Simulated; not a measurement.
# CdNi: one candidate structure

Aim: relax CdNi from this start, hexagonal BN type (P6_3/mmc, No. 194), and see where it ends.

Program: an electronic-structure code. Level of theory: DFT PBE, scalar-relativistic, plane waves, PAW. These are calculated values, not measurements.

## 1. The starting structure

The structure is hexagonal, space group P6_3/mmc (No. 194). The conventional cell has a = 3.391 Å, b = 3.391 Å, c = 9.020 Å, α = 90.00°, β = 90.00°, γ = 120.00°. Around Cd (site symmetry -6m2) lie 3 Ni at 1.96 Å. Ni (site symmetry -6m2) has 3 Cd at 1.96 Å as nearest neighbours.

As a file:

```xyz
4
Lattice="3.3908 0.0000 0.0000 -1.6954 2.9365 0.0000 0.0000 0.0000 9.0202" Properties=species:S:1:pos:R:3 pbc="T T T"
Cd    0.0000    1.9577    2.2550
Cd    1.6954    0.9788    6.7651
Ni    0.0000    1.9577    6.7651
Ni    1.6954    0.9788    2.2550
```

## 2. Quick check of gap, pressure and forces

Input file input.yaml:

```yaml
crystal:
  lattice:
    - [3.3907555577, 0.0, 0.0]
    - [-1.6953777789, 2.936480451, 0.0]
    - [0.0, 0.0, 9.0201979832]
  atoms:
    - { symbol: Cd, position: [0.3333333333, 0.6666666667, 0.25] }
    - { symbol: Cd, position: [0.6666666667, 0.3333333333, 0.75] }
    - { symbol: Ni, position: [0.3333333333, 0.6666666667, 0.75], spin: 2.0 }
    - { symbol: Ni, position: [0.6666666667, 0.3333333333, 0.25], spin: 2.0 }
basis:
  ecutwfc: 420
kpoints:
  mp_grid: { grid: [6, 6, 2] }
hamiltonian:
  xc: pbe
scf:
  occupations: { method: gaussian, width: 0.1 }
  lower_state_search: "off"
output:
  forces: true
  stress: true
  eigenvalues: true
  populations: true
magnetization:
  spin_polarized: true
```

Launch:

```
$ dft run input.yaml --threads 1 --pin off --max-ram 2560MiB --backend cpu --events-out ev --progress --plain --runs-dir out
```

Log (excerpt; [...] marks lines left out):

```text
[...]
SCF converged after 13 iterations
Magnetization: -0.0000 μB (38.0000 up, 38.0000 down)
Absolute magnetization: 0.0000 μB (∫|ρ↑−ρ↓|, with the PAW one-centre terms)
Spin contamination: 0.0000 ħ² per cell (⟨S²⟩ above its minimum at these occupations)
Per-site moments (μB) at R_I (Å): [(-7.186144080461827e-10, 0.8075321240238273), (-7.186142716698677e-10, 0.8075321240238273), (3.084308134818106e-7, 0.8075321240238273), (3.0843081360726227e-7, 0.8075321240238273)]
Free energy (F): -28172.664642 eV
[...]
E sigma→0 (E₀):  -28172.662964 eV
Entropy (-TS):   -0.003356 eV (-0.839 meV/atom)
Fermi energy:    9.678736 eV
[...]
--- Forces (eV/Å), atoms counted from 1 ---
  atom   1  Cd    -0.00000000    -0.00000000    -0.00000000
  atom   2  Cd     0.00000000     0.00000000     0.00000000
  atom   3  Ni    -0.00000000     0.00000000    -0.00000000
  atom   4  Ni     0.00000000     0.00000000     0.00000000
[...]
--- Stress (GPa, compression-positive) ---
      103.953263       0.000000      -0.000000
        0.000000     103.953263      -0.000000
       -0.000000      -0.000000      -1.687443
  P = ⅓ Tr σ = 68.7397 GPa (687.397 kbar)
--- Band table (eV; the first three rows and the last of 28) ---
[...]
--- Löwdin populations: 4 sites ---
  site symbol       q [e]    m [muB]
     0     Cd     19.1023     0.0000
     1     Cd     19.1023     0.0000
     2     Ni     18.3002    -0.0000
     3     Ni     18.3002    -0.0000
  spilling = 0.015725 (of n_electrons = 76.000000)
```

It took 12 s on 1 thread of Arm Neoverse V1, shared host; peak memory 0.41 GiB.

Per atom:

```tsv
atom	Löwdin electrons
Cd1	19.10
Cd2	19.10
Ni3	18.30
Ni4	18.30
```

The Löwdin counts miss 1.19 of the 76 electrons, which the atomic orbitals do not span, so they are no charges.

Read-out: pressure 68.7 GPa, largest force 0.00 eV/Å, gap on this mesh none (metal). Stress or forces are large, so a loose relaxation on a coarse mesh comes first.

(Continued in part 2 of 3.)
